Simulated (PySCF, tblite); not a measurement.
# C₂H₆SeSi₂: protonation, NMR shifts, part 4 of 4

tblite 0.8.0 and PySCF 2.14.0. Atoms count from 0. The steps go on from the part before.

### Step 22. Single point (C2H7SeSi2+, C=C1[SiH2][Se@+]1[SiH3]): B3LYP/def2-TZVP

Geometry: PBE0-D3(BJ)/def2-SVP.

Job settings and geometry (Å):

```
{"job": {"kind": "sp", "xc": "B3LYP", "basis": "def2-TZVP", "grid": 4}, "charge": 1, "multiplicity": 1}
C      1.897776    -1.488184     0.393191
C      1.366588    -0.330065     0.025389
Si     1.220094     1.481004     0.069188
Se     0.037200     0.041001    -1.413188
Si    -1.912280    -0.341829    -0.101226
H      1.618626    -2.445012    -0.059492
H      0.341088     2.117001     1.073941
H      2.209287     2.297816    -0.664905
H     -2.979372     0.403414    -0.811851
H     -2.056498    -1.817383    -0.140723
H     -1.573588     0.191766     1.242525
H      2.654555    -1.504201     1.186088
```

Log:

```text
coarse grid: 47824 points
cycle   1  E = -3060.7579695282  dE = -3.332e-01  |g| = 4.820e-01  |ddm| = 2.769e+00
cycle   2  E = -3060.7290382460  dE =  2.893e-02  |g| = 5.555e-01  |ddm| = 7.301e-01
cycle   3  E = -3060.7926463847  dE = -6.361e-02  |g| = 1.210e-01  |ddm| = 4.505e-01
cycle   4  E = -3060.7969269807  dE = -4.281e-03  |g| = 2.650e-02  |ddm| = 1.036e-01
cycle   5  E = -3060.7970263757  dE = -9.940e-05  |g| = 1.781e-02  |ddm| = 2.533e-02
cycle   6  E = -3060.7971057560  dE = -7.938e-05  |g| = 3.825e-03  |ddm| = 1.310e-02
cycle   7  E = -3060.7971096121  dE = -3.856e-06  |g| = 1.060e-03  |ddm| = 3.618e-03
final grid: 255200 points
cycle   8  E = -3060.7970781307  dE =  5.519e-07  |g| = 1.839e-03  |ddm| = 3.968e-03
cycle   9  E = -3060.7970760742  dE =  2.057e-06  |g| = 3.330e-03  |ddm| = 4.259e-03
cycle  10  E = -3060.7970790380  dE = -2.964e-06  |g| = 3.491e-04  |ddm| = 2.652e-03
cycle  11  E = -3060.7970790701  dE = -3.217e-08  |g| = 3.069e-05  |ddm| = 2.395e-04
cycle  12  E = -3060.7970790704  dE = -2.428e-10  |g| = 8.640e-06  |ddm| = 2.796e-05
converged SCF energy = -3060.7970790704
```

It took 41 s on 1 thread of Arm Neoverse N1, shared host; peak memory 0.73 GiB.

### Step 23. Single point (C2H6SeSi2): B3LYP/def2-TZVP in benzonitrile

Geometry: PBE0-D3(BJ)/def2-SVP.

Job settings and geometry (Å):

```
{"job": {"kind": "sp", "xc": "B3LYP", "basis": "def2-TZVP", "grid": 4, "solvent": "benzonitrile"}, "charge": 0, "multiplicity": 1}
C      1.837976    -1.582328     0.757219
C      1.548273    -0.440139     0.451979
Si     1.053279     1.253766    -0.034439
Se    -0.615967     1.168222    -1.587428
Si    -1.946353    -0.219839    -0.342744
H      2.098850    -2.591296     1.024779
H      0.607232     1.981147     1.187769
H      2.192383     1.962183    -0.679889
H     -3.319406    -0.098771    -0.911510
H     -1.487334    -1.635738    -0.428134
H     -1.938757     0.216967     1.085562
```

Log:

```text
final grid: 239488 points
cycle   1  E = -3060.4768549657  dE = -3.230e-04  |g| = 1.959e-02  |ddm| = 1.416e-01
cycle   2  E = -3060.4765643413  dE =  2.906e-04  |g| = 3.969e-02  |ddm| = 4.572e-02
cycle   3  E = -3060.4769599875  dE = -3.956e-04  |g| = 5.214e-03  |ddm| = 2.276e-02
cycle   4  E = -3060.4769671895  dE = -7.202e-06  |g| = 1.089e-03  |ddm| = 4.469e-03
cycle   5  E = -3060.4769674101  dE = -2.205e-07  |g| = 2.358e-04  |ddm| = 1.184e-03
cycle   6  E = -3060.4769674195  dE = -9.433e-09  |g| = 6.355e-05  |ddm| = 4.106e-04
converged SCF energy = -3060.4769674195
```

Run time: 33 s. Hardware: 1 thread of Arm Neoverse N1, shared host; peak memory 0.74 GiB.

### Step 24. Single point (C₂H₇SeSi₂+, C=C1[SiH2][Se@+]1[SiH3]): B3LYP/def2-TZVP in benzonitrile

Geometry: PBE0-D3(BJ)/def2-SVP.

Job settings and geometry (Å):

```
{"job": {"kind": "sp", "xc": "B3LYP", "basis": "def2-TZVP", "grid": 4, "solvent": "benzonitrile"}, "charge": 1, "multiplicity": 1}
C      1.897776    -1.488184     0.393191
C      1.366588    -0.330065     0.025389
Si     1.220094     1.481004     0.069188
Se     0.037200     0.041001    -1.413188
Si    -1.912280    -0.341829    -0.101226
H      1.618626    -2.445012    -0.059492
H      0.341088     2.117001     1.073941
H      2.209287     2.297816    -0.664905
H     -2.979372     0.403414    -0.811851
H     -2.056498    -1.817383    -0.140723
H     -1.573588     0.191766     1.242525
H      2.654555    -1.504201     1.186088
```

Log:

```text
final grid: 255200 points
cycle   1  E = -3060.8728200557  dE = -2.482e-04  |g| = 1.789e-02  |ddm| = 1.274e-01
cycle   2  E = -3060.8726438830  dE =  1.762e-04  |g| = 3.200e-02  |ddm| = 3.645e-02
cycle   3  E = -3060.8729158249  dE = -2.719e-04  |g| = 4.009e-03  |ddm| = 2.051e-02
cycle   4  E = -3060.8729200651  dE = -4.240e-06  |g| = 7.998e-04  |ddm| = 3.548e-03
cycle   5  E = -3060.8729201873  dE = -1.221e-07  |g| = 3.316e-04  |ddm| = 8.231e-04
cycle   6  E = -3060.8729202114  dE = -2.410e-08  |g| = 7.826e-05  |ddm| = 3.237e-04
cycle   7  E = -3060.8729202131  dE = -1.776e-09  |g| = 1.543e-05  |ddm| = 9.388e-05
converged SCF energy = -3060.8729202131
```

Wall time 41 s (1 thread of Arm Neoverse N1, shared host); peak memory 0.77 GiB.

### Step 25. Single point (C2H7SeSi2+, C#C[SiH2][SeH+][SiH3]): B3LYP/def2-TZVP

Geometry: PBE0-D3(BJ)/def2-SVP.

Job settings and geometry (Å):

```
{"job": {"kind": "sp", "xc": "B3LYP", "basis": "def2-TZVP", "grid": 4}, "charge": 1, "multiplicity": 1}
C      1.641851    -1.687210     0.653340
C      1.480903    -0.510417     0.385290
Si     1.300243     1.245614     0.030312
Se    -0.711422     1.472278    -1.283244
Si    -1.972831    -0.323044    -0.303116
H      1.794760    -2.728167     0.895682
H      0.941085     2.072269     1.205457
H      2.323343     1.813026    -0.876721
H     -3.326776    -0.098242    -0.861242
H     -1.304620    -1.563778    -0.756650
H     -1.839660    -0.026756     1.143701
H     -0.211242     0.688016    -2.429697
```

Log:

```text
coarse grid: 47824 points
cycle   1  E = -3060.7310239168  dE = -4.394e-01  |g| = 5.430e-01  |ddm| = 2.938e+00
cycle   2  E = -3060.7134910946  dE =  1.753e-02  |g| = 5.737e-01  |ddm| = 8.516e-01
cycle   3  E = -3060.7843345230  dE = -7.084e-02  |g| = 8.484e-02  |ddm| = 4.921e-01
cycle   4  E = -3060.7856298195  dE = -1.295e-03  |g| = 6.119e-02  |ddm| = 9.731e-02
cycle   5  E = -3060.7864783855  dE = -8.486e-04  |g| = 2.142e-02  |ddm| = 3.947e-02
cycle   6  E = -3060.7865961902  dE = -1.178e-04  |g| = 3.675e-03  |ddm| = 1.687e-02
cycle   7  E = -3060.7865996904  dE = -3.500e-06  |g| = 7.930e-04  |ddm| = 3.875e-03
final grid: 255200 points
cycle   8  E = -3060.7865793741  dE = -8.121e-09  |g| = 9.235e-04  |ddm| = 4.560e-03
cycle   9  E = -3060.7865792998  dE =  7.424e-08  |g| = 1.125e-03  |ddm| = 1.597e-03
cycle  10  E = -3060.7865795328  dE = -2.330e-07  |g| = 6.694e-05  |ddm| = 8.873e-04
cycle  11  E = -3060.7865795339  dE = -1.035e-09  |g| = 2.659e-05  |ddm| = 5.114e-05
converged SCF energy = -3060.7865795339
```

Wall time 37 s (1 thread of Arm Neoverse N1, shared host); peak memory 0.75 GiB.

### Step 26. Single point (C2H7SeSi2+, C#C[SiH2][SeH+][SiH3]): B3LYP/def2-TZVP in benzonitrile

Geometry: PBE0-D3(BJ)/def2-SVP.

The job, as its differences from that of step 25:

```diff
@@ -1,2 +1,2 @@
-{"job": {"kind": "sp", "xc": "B3LYP", "basis": "def2-TZVP", "grid": 4}, "charge": 1, "multiplicity": 1}
+{"job": {"kind": "sp", "xc": "B3LYP", "basis": "def2-TZVP", "grid": 4, "solvent": "benzonitrile"}, "charge": 1, "multiplicity": 1}
 C      1.641851    -1.687210     0.653340
```

Log:

```text
final grid: 255200 points
cycle   1  E = -3060.8661203425  dE = -7.770e-04  |g| = 3.492e-02  |ddm| = 2.518e-01
cycle   2  E = -3060.8652332230  dE =  8.871e-04  |g| = 6.892e-02  |ddm| = 7.286e-02
cycle   3  E = -3060.8664492654  dE = -1.216e-03  |g| = 1.012e-02  |ddm| = 4.112e-02
cycle   4  E = -3060.8664768218  dE = -2.756e-05  |g| = 1.861e-03  |ddm| = 8.370e-03
cycle   5  E = -3060.8664774055  dE = -5.837e-07  |g| = 4.068e-04  |ddm| = 1.548e-03
cycle   6  E = -3060.8664774369  dE = -3.138e-08  |g| = 7.552e-05  |ddm| = 5.453e-04
cycle   7  E = -3060.8664774383  dE = -1.435e-09  |g| = 2.420e-05  |ddm| = 1.269e-04
converged SCF energy = -3060.8664774383
```

Run time: 42 s. Hardware: 1 thread of Arm Neoverse N1, shared host; peak memory 0.77 GiB.

### Step 27. Protonation: B3LYP/def2-TZVP

This step combines the energies above: geometries from PBE0-D3(BJ)/def2-SVP, zero-point and thermal terms from GFN2-xTB.

Job settings and geometry (Å):

```
{"job": {"kind": "pa", "geom": {"xc": "PBE0", "basis": "def2-SVP", "d3": "d3bj", "grid": 1}, "level": {"xc": "B3LYP", "basis": "def2-TZVP", "grid": 4, "solvents": ["benzonitrile"]}}, "charge": 0, "multiplicity": 1}
C      1.837976    -1.582328     0.757219
C      1.548273    -0.440139     0.451979
Si     1.053279     1.253766    -0.034439
Se    -0.615967     1.168222    -1.587428
Si    -1.946353    -0.219839    -0.342744
H      2.098850    -2.591296     1.024779
H      0.607232     1.981147     1.187769
H      2.192383     1.962183    -0.679889
H     -3.319406    -0.098771    -0.911510
H     -1.487334    -1.635738    -0.428134
H     -1.938757     0.216967     1.085562
```

Output (the driver's rows laid out field by field):

```text
protonation site by site, B3LYP/def2-TZVP // PBE0-D3(BJ)/def2-SVP

row 1
  formula                 C2H7SeSi2
  charge                  1
  multiplicity            1
  smiles                  C=C1[SiH2][Se@+]1[SiH3]
  kept                    no
  pieces                  1
  point_group             C1
  atom                    0
  element                 C
  bonds                   0 1; 0 5; 0 11; 1 2; 1 3; 2 3; 2 6; 2 7; 3 4; 4 8; 4 9; 4 10
  electronic              851.02
  enthalpy                829.48
  free_energy             797.28
  solution                benzonitrile 985.83
  share_gas               0.9964
  share_solution          benzonitrile 0.789

row 2
  formula                 C2H7SeSi2
  charge                  1
  multiplicity            1
  smiles                  C#C[SiH2][SeH+][SiH3]
  kept                    yes
  pieces                  1
  point_group             C1
  atom                    3
  element                 Se
  electronic              823.46
  enthalpy                811.1
  free_energy             783.36
  solution                benzonitrile 982.56
  share_gas               0.003629
  share_solution          benzonitrile 0.211
```

It took 3.8 min on 1 thread of Arm Neoverse N1, shared host; peak memory 0.77 GiB.

Energy given off on adding a proton (kJ/mol, gas phase, 298 K for the thermal columns):

```csv
site,product,electronic,enthalpy,free energy
C0,C=C1[SiH2][Se@+]1[SiH3] (rearranged),851.0,829.5,797.3
Se3,C#C[SiH2][SeH+][SiH3],823.5,811.1,783.4
```

Free energies in a continuum (kJ/mol, same sign; the bare proton is left unsolvated, so these are no solution acidities or basicities): benzonitrile: C0 985.8, Se3 982.6.

### Step 28. Outcome

The summary covers parts 1 to 4.

| quantity | value |
| --- | --- |
| strongest single infrared mode (GFN2-xTB) | 751 cm⁻¹, 543 km/mol |
| zero-point energy (GFN2-xTB) | 37.6 kcal/mol |
| point group | C1 |
| rotational constants (main isotopes) | 2.59, 1.38, 1.01 GHz |
| proton affinity (−ΔH), C0 (PBE0-D3(BJ)/def2-TZVP) | 845.2 kJ/mol |
| proton affinity (−ΔH), Se3 (PBE0-D3(BJ)/def2-TZVP) | 806.9 kJ/mol |
| $^{13}$C shifts against TMS (PBE0/pcSseg-1) | 108.7, 83.1 ppm |
| $^{1}$H shifts against TMS (PBE0/pcSseg-1, means over atoms taken as alike) | 5.04, 4.70, 2.69 ppm |
| $^{29}$Si shifts against TMS (PBE0/pcSseg-1) | -50.9, -52.8 ppm |
| $^{77}$Se shifts against Me2Se (PBE0/pcSseg-1) | -628 ppm |
| proton affinity (−ΔH), C0 (B3LYP/def2-TZVP) | 829.5 kJ/mol |
| proton affinity (−ΔH), Se3 (B3LYP/def2-TZVP) | 811.1 kJ/mol |

What this shows: No mode is imaginary among the 27: a minimum at this level. The strongest single mode, at 751 cm⁻¹, moves mainly H8 and H9. GFN2-xTB is a fitted tight-binding method: band positions and strengths are rough. Its intensities can rank the bands wrongly. The optimisation took 11 steps and gained 0.143 eV; among the close pairs (by a distance rule), Si4–H8 changed most, from 1.454 to 1.491 Å (PBE0/def2-SVP). Steps that list no spin-orbit terms leave them out, which matters at and beside the heavy atoms. At PBE0-D3(BJ)/def2-TZVP the proton affinity (−ΔH) runs from 806.9 kJ/mol (Se3) to 845.2 kJ/mol (C0). At PBE0/pcSseg-1: The largest span, 289 ppm, is at C1, where the paramagnetic term is -160 ppm. At B3LYP/def2-TZVP the proton affinity (−ΔH) runs from 811.1 kJ/mol (Se3) to 829.5 kJ/mol (C0).
